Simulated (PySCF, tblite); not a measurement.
# C₂H₄BClN radical: geometry, infrared bands and EPR parameters

Wanted: the infrared bands and EPR parameters of C₂H₄BClN radical (`[H]/[C]=C\B(N)Cl`), by calculation.

Computed with tblite 0.8.0 and PySCF 2.14.0, with density-fitted response routines of our own, on a single molecule in the gas phase. Atoms are numbered from 0 throughout.

### 1 Starting geometry

9 atoms, charge 0, multiplicity 2; geometry from: force field or distance geometry start.

Bonds of the start (Å): C0–C1 1.34, C1–B2 1.55, B2–N3 1.53, B2–Cl4 1.85, C0–H5 1.09, C1–H6 1.09, N3–H7 1.05, N3–H8 1.04.

### 2 Relaxing the molecule with GFN2-xTB

The job: settings as JSON, then the geometry in Å.

```
{"job": {"kind": "relax", "xc": "GFN2-xTB", "basis": "xTB"}, "charge": 0, "multiplicity": 2}
C      1.147900    -1.308200     0.493300
C      0.768800    -0.082400     0.887300
B     -0.306100     0.764800     0.151300
N     -1.025500     0.256300    -1.105200
Cl    -0.744400     2.439500     0.800300
H      0.702200    -1.785500    -0.381000
H      1.246600     0.337000     1.774300
H     -1.487900    -0.644200    -0.836800
H     -0.288100     0.028600    -1.808800
```

Command:

```sh
$ OMP_NUM_THREADS=1 python probes_run.py task.json out
```

One launch serves the whole session: the jobs run in the order shown.

What it wrote:

```text
step      E/eV     max force
  0    -405.66036    2.284
  1    -405.87217    1.641
  2    -405.99723    0.834
  3    -406.03150    0.739
  4    -406.05334    0.415
  5    -406.05849    0.249
  6    -406.06494    0.169
  7    -406.06808    0.233
  8    -406.07518    0.331
  9    -406.08177    0.321
 10    -406.08932    0.266
 11    -406.09669    0.318
 12    -406.10430    0.259
 13    -406.11063    0.244
 14    -406.11455    0.168
 15    -406.11664    0.162
 16    -406.11856    0.153
 17    -406.12078    0.157
 18    -406.12270    0.136
 19    -406.12385    0.085
 20    -406.12449    0.084
 21    -406.12495    0.069
 22    -406.12555    0.083
 23    -406.12640    0.090
 24    -406.12731    0.093
 25    -406.12819    0.100
 26    -406.12958    0.147
 27    -406.13558    0.309
 28    -406.13258    0.949
 29    -406.14464    0.423
 30    -406.15402    0.479
 31    -406.12074    0.621
 32    -406.05123    3.006
 33    -406.10661    0.919
 34    -406.04445    3.078
 35    -406.05732    3.608
 36    -406.06212    3.178
 37    -405.99719    3.827
 38    -406.08173    2.202
 39    -406.09824    0.839
 40    -406.11637    0.637
 41    -406.11570    0.297
 42    -406.11582    0.521
 43    -406.11559    0.416
 44    -406.11594    0.554
 45    -406.11609    0.593
 46    -406.11758    0.876
 47    -406.12397    1.723
 48    -406.06654    3.709
 49    -406.12806    1.717
 50    -406.13128    1.702
 51    -406.13680    2.074
 52    -406.15318    1.165
 53    -406.15607    1.018
 54    -406.15611    0.984
 55    -406.15596    0.995
 56    -406.15611    0.984
 57    -406.15612    0.984
 58    -406.15661    0.986
 59    -406.15741    0.995
 60    -406.16018    1.057
 61    -406.16648    1.204
 62    -406.18164    1.511
 63    -406.21509    1.732
 64    -406.27794    1.912
 65    -406.32712    1.594
 66    -406.37371    2.406
 67    -406.42411    1.242
 68    -406.45927    1.004
 69    -406.53080    1.657
 70    -406.56614    0.938
 71    -406.59358    0.918
 72    -406.62962    1.008
 73    -406.67348    1.140
 74    -406.74677    1.173
 75    -406.80178    1.477
 76    -406.85070    0.926
 77    -406.87699    0.499
 78    -406.88972    0.456
 79    -406.89985    0.373
 80    -406.90841    0.222
 81    -406.91353    0.218
 82    -406.91752    0.181
 83    -406.92123    0.174
 84    -406.92396    0.168
 85    -406.92587    0.183
 86    -406.92729    0.167
 87    -406.92845    0.182
 88    -406.92932    0.100
 89    -406.92988    0.069
 90    -406.93016    0.034
 91    -406.93030    0.027
 92    -406.93039    0.030
 93    -406.93046    0.033
 94    -406.93053    0.032
 95    -406.93059    0.035
 96    -406.93066    0.037
 97    -406.93072    0.036
 98    -406.93078    0.028
 99    -406.93082    0.017
100    -406.93084    0.012
101    -406.93085    0.014
102    -406.93088    0.015
103    -406.93091    0.018
104    -406.93095    0.019
105    -406.93097    0.017
106    -406.93099    0.014
107    -406.93101    0.015
108    -406.93105    0.028
109    -406.93114    0.039
110    -406.93136    0.057
111    -406.93173    0.058
112    -406.93204    0.058
113    -406.93224    0.055
114    -406.93243    0.057
115    -406.93273    0.058
116    -406.93316    0.077
117    -406.93359    0.059
118    -406.93384    0.075
119    -406.93402    0.043
120    -406.93418    0.029
121    -406.93434    0.044
122    -406.93444    0.037
123    -406.93456    0.026
124    -406.93464    0.014
125    -406.93466    0.022
126    -406.93467    0.031
127    -406.93469    0.005
```

Along the way: (not every step is listed) (the energy doesn't fall at every step)

| step | energy from step 0 (eV) | largest force (eV/Å) |
| --- | --- | --- |
| 0 | 0.0000 | 2.2844 |
| 1 | -0.2118 | 1.6414 |
| 2 | -0.3369 | 0.8343 |
| 3 | -0.3711 | 0.7385 |
| 4 | -0.3930 | 0.4150 |
| 5 | -0.3981 | 0.2490 |
| 6 | -0.4046 | 0.1689 |
| 7 | -0.4077 | 0.2329 |
| 8 | -0.4148 | 0.3314 |
| 19 | -0.4635 | 0.0853 |
| 30 | -0.4937 | 0.4786 |
| 41 | -0.4553 | 0.2971 |
| 52 | -0.4928 | 1.1648 |
| 63 | -0.5547 | 1.7320 |
| 74 | -1.0864 | 1.1730 |
| 85 | -1.2655 | 0.1826 |
| 96 | -1.2703 | 0.0374 |
| 107 | -1.2706 | 0.0151 |
| 118 | -1.2735 | 0.0751 |
| 122 | -1.2741 | 0.0368 |
| 123 | -1.2742 | 0.0257 |
| 124 | -1.2743 | 0.0142 |
| 125 | -1.2743 | 0.0221 |
| 126 | -1.2743 | 0.0312 |
| 127 | -1.2743 | 0.0051 |

Distances of close pairs at the start and the end, largest changes first:

```
  bond  before (Å)  after (Å)  change (Å)
 B2–N3       1.535      1.385      -0.149
B2–Cl4       1.849      1.734      -0.114
 C0–C1       1.342      1.297      -0.045
 N3–H7       1.047      1.006      -0.041
 N3–H8       1.044      1.005      -0.039
 C1–B2       1.554      1.581      +0.027
 C0–H5       1.091      1.068      -0.023
 C1–H6       1.091      1.086      -0.005
```

The final coordinates are the input of the step that follows.

### 3 Infrared spectrum with GFN2-xTB

The job: settings as JSON, then the geometry in Å.

```
{"job": {"kind": "ir", "xc": "GFN2-xTB", "basis": "xTB"}, "charge": 0, "multiplicity": 2}
C      1.502301    -1.110784     0.374268
C      0.883865    -0.067198     0.834539
B     -0.406403     0.602815     0.213373
N     -1.012137     0.113858    -0.932413
Cl    -1.095923     1.996226     0.982336
H      1.382494    -1.778851    -0.450869
H      1.266000     0.412596     1.731183
H     -1.833593     0.525610    -1.343121
H     -0.673043    -0.688277    -1.434476
```

What it wrote:

```text
mode    cm-1     km/mol
  1      27.7      0.24
  2     193.9      4.29
  3     285.5      2.22
  4     344.5      6.06
  5     355.6      0.69
  6     512.9      0.11
  7     581.7    180.75
  8     587.7      9.86
  9     607.0     12.74
 10     757.8     43.96
 11     820.2     55.59
 12     925.6     38.26
 13     998.0    228.94
 14    1190.0     43.02
 15    1337.4    112.35
 16    1508.8    169.30
 17    1689.1     29.60
 18    2976.0     23.24
 19    3145.6     47.02
 20    3489.1     13.41
 21    3529.8      1.08
```

The strongest bands and the atoms that carry them (share of the mass-weighted mode):

```
cm⁻¹  km/mol                               atoms
 582   180.8           H7 50 %, H8 28 %, N3 20 %
 758    44.0  H5 22 %, H7 19 %, B2 14 %, H8 14 %
 820    55.6           H5 39 %, C1 26 %, C0 12 %
 998   228.9  B2 54 %, H8 16 %, N3 11 %, H7 10 %
1190    43.0                             H6 80 %
1337   112.3           B2 59 %, N3 16 %, H7 11 %
1509   169.3           H7 37 %, H8 37 %, N3 20 %
3146    47.0                             H5 91 %
```

### 4 EPR parameters: B3LYP/pcH-1

Same as in step 3 but for these lines:

```diff
@@ -1,2 +1,2 @@
-{"job": {"kind": "ir", "xc": "GFN2-xTB", "basis": "xTB"}, "charge": 0, "multiplicity": 2}
+{"job": {"kind": "epr", "basis": "pcH-1"}, "charge": 0, "multiplicity": 2}
 C      1.502301    -1.110784     0.374268
```

Level: UKS B3LYP, pcH-1 on B C Cl H N, non-relativistic, mean-field spin-orbit, GIAO.

What it wrote:

```text
UKS, coarse grid
  cycle   1  E = -618.38698027  |g| = 3.44e-01
  cycle   2  E = -618.36435358  |g| = 4.15e-01
  cycle   3  E = -618.43754152  |g| = 8.13e-02
  cycle   4  E = -618.44029305  |g| = 3.91e-02
  cycle   5  E = -618.44104088  |g| = 1.25e-02
  cycle   6  E = -618.44113190  |g| = 5.39e-03
  cycle   7  E = -618.44116252  |g| = 1.91e-03
  cycle   8  E = -618.44117195  |g| = 1.16e-03
  cycle   9  E = -618.44117590  |g| = 3.68e-04
UKS, final grid
  cycle   1  E = -618.44117045  |g| = 2.65e-04
  cycle   2  E = -618.44117056  |g| = 2.55e-04
  cycle   3  E = -618.44117061  |g| = 1.08e-04
  cycle   4  E = -618.44117065  |g| = 8.76e-05
  cycle   5  E = -618.44117066  |g| = 2.05e-05
  cycle   6  E = -618.44117066  |g| = 7.73e-06
E = -618.44117066 Eh   <S^2> = 0.7596 (exact 0.7500)
g shifts (ppm)      1          2          3
  rmc          -147       -147       -147
  gc             26         10        -33
  oz_so        -344       -234       1509
  total        -465       -371       1329
hyperfine (MHz)  atom isotope    a_iso     a_fc   dipolar eigenvalues
    0   13C     333.44     333.54    -80.11    -57.45    137.57
    1   13C     -26.32     -26.31    -20.53      1.11     19.42
    2   11B     103.07     103.08     -5.53     -5.29     10.82
    3   14N      -1.81      -1.81     -1.26      0.56      0.70
    4  35Cl       2.17       2.15     -2.64     -1.71      4.35
    5    1H      56.50      56.48    -31.31     -7.07     38.37
    6    1H     144.02     144.03     -7.31     -6.02     13.33
    7    1H      -0.09      -0.09     -1.33     -0.39      1.73
    8    1H       0.33       0.33     -3.30     -2.82      6.12
```

Wall time 19 s (1 thread of Arm Neoverse V2, shared host); peak memory 0.68 GiB.

Principal g values 2.00185, 2.00195, 2.00365; g(iso) = 2.00248, against 2.00232 for a free electron.

Hyperfine couplings; where a row names several nuclei, a(iso) is their mean (it holds for fast rotation or exchange) and the dipolar term the largest among them:

```
nuclei  isotope  a(iso) (MHz)  a(iso) (G, at g = 2.0023)  largest dipolar term (MHz)
    C0      13C         333.4                      119.0                       137.6
    H6       1H         144.0                       51.4                        13.3
    B2      11B         103.1                       36.8                        10.8
    H5       1H          56.5                       20.2                        38.4
    C1      13C         -26.3                       -9.4                       -20.5
   Cl4     35Cl           2.2                        0.8                         4.4
    N3      14N          -1.8                       -0.6                        -1.3
H7, H8       1H           0.1                        0.0                         6.1
```

Mulliken spin populations:

| atom | value (e) |
| --- | --- |
| C0 | 1.01 |
| C1 | -0.16 |
| B2 | 0.08 |
| N3 | -0.01 |
| Cl4 | 0.01 |
| H5 | 0.01 |
| H6 | 0.06 |
| H7 | 0.00 |
| H8 | 0.00 |

In first order the couplings over 0.8 MHz of 1H, 11B, 35Cl, 14N give 192 distinct lines over 185.5 G, if the averaged nuclei exchange fast; the same motion can average rows kept apart here too.

The fields below are evaluated on a grid from the run's orbitals.

ELF in a plane through or near 9 of the atoms.

Ten even steps from ' ' (0.00) to '@' (1.00):
```
                                                        
                                                        
              ..::--======::..                          
            ::==**##%%%%##++::                          
        ..::++##%%####@@%%**::    **%%##--              
        ::++%%%%--##**==%%==    **@@@@@@@@==            
        --++%%%%++----**##::  --%%@@@@@@%%--            
        ::==########%%%%**==++**##@@@@@@--              
                ..::--..%%::@@****--++==::::--::..      
            ......--**==..::%%##--**%%####%%%%##==..    
        ::**%%@@##**++%%##----==**##==--##@@@@%%++::    
        **@@@@@@@@++**--**::  ..--++::::##@@%%%%++::    
        --%%@@@@##**##@@@@**..  ++@@@@@@@@##====..      
          ::==--::==%%@@@@%%::  **@@@@@@@@**..          
                  ::##@@@@##..  ==@@@@@@@@++            
                    ..====        ==**++::              
                                                        
                                                        
                                                        
                                                        
```
The map spans 9.6 Å across and 9.3 Å up, centred on the molecule. Atoms in the plane (x, y in Å): C0 (1.9, -0.4), C1 (1.1, 0.6), B2 (-0.5, 0.6), N3 (-1.2, -0.6), Cl4 (-1.4, 2.0), H5 (1.8, -1.5), H6 (1.5, 1.6), H7 (-2.2, -0.7), H8 (-0.8, -1.5).

log10 of the density (e/Å³) in the same plane.

Values, 10 rows by 14 columns:
```
-4.0 -4.0 -4.0 -3.8 -3.3 -3.2 -3.4 -4.0 -4.0 -4.0 -4.0 -4.0 -4.0 -4.0
-4.0 -4.0 -3.0 -2.1 -1.5 -1.3 -1.6 -2.3 -3.2 -3.4 -3.7 -4.0 -4.0 -4.0
-4.0 -3.5 -2.1 -1.0 -0.1  0.1 -0.4 -1.4 -1.9 -1.7 -2.3 -3.3 -4.0 -4.0
-4.0 -3.2 -1.9 -0.7  0.3  1.0  0.0 -0.9 -0.4  0.2 -1.1 -2.4 -3.6 -4.0
-4.0 -3.7 -2.4 -1.6 -0.9 -0.3  1.7  0.1  1.2  0.1 -0.8 -1.6 -2.5 -3.7
-4.0 -3.6 -2.1 -0.8  0.0  0.5  0.1 -0.5 -0.1  0.7  0.1 -0.9 -2.0 -3.3
-4.0 -3.7 -2.2 -0.9 -0.2  0.2  0.1 -1.2 -0.9  0.2 -0.2 -1.3 -2.3 -3.6
-4.0 -4.0 -3.3 -2.3 -1.7 -1.1 -0.9 -1.7 -1.6 -0.9 -1.2 -2.2 -3.2 -4.0
-4.0 -4.0 -4.0 -4.0 -3.5 -3.1 -3.0 -3.3 -3.1 -2.8 -3.1 -3.6 -4.0 -4.0
-4.0 -4.0 -4.0 -4.0 -4.0 -4.0 -4.0 -4.0 -4.0 -4.0 -4.0 -4.0 -4.0 -4.0
```
The map spans 9.6 Å across and 9.3 Å up, centred on the molecule. Atoms in the plane (x, y in Å): C0 (1.9, -0.4), C1 (1.1, 0.6), B2 (-0.5, 0.6), N3 (-1.2, -0.6), Cl4 (-1.4, 2.0), H5 (1.8, -1.5), H6 (1.5, 1.6), H7 (-2.2, -0.7), H8 (-0.8, -1.5).

On the surface of density 0.002 e/bohr³ the electrostatic potential runs from -0.62 V near Cl4 to 2.09 V near H8.

The spin density lies nearest to C0 70 %; H5 9 %; C1 7 % (beta excess).

### 5 What came out

| quantity | value |
| --- | --- |
| strongest single infrared mode (GFN2-xTB) | 998 cm⁻¹, 229 km/mol |
| zero-point energy (GFN2-xTB) | 37.0 kcal/mol |
| g(iso) (B3LYP) | 2.00248 |
| ⟨S²⟩ | 0.760 (exact 0.75) |
| largest a(iso) (averaged by class) | 13C on C0, 333.4 MHz |
| potential on the surface of density 0.002 e/bohr³, 1st and 99th percentile | -0.62 V and 2.09 V |

What this shows: Relaxing lowered the energy by 1.274 eV in 127 steps; the close pair that moved most is B2–N3, from 1.535 to 1.385 Å. No mode is imaginary among the 21: a minimum at this level. The strongest single mode, at 998 cm⁻¹, moves mainly B2. GFN2-xTB is a fitted tight-binding method: band positions and strengths are rough. Its intensities can rank the bands wrongly. C0 carries the largest spin population, 1.01 e. The isotropic g lies 0.2 ppt above the free-electron value. The conformer search found further structures of the same energy, which may be mirror or relabelled copies of this one.
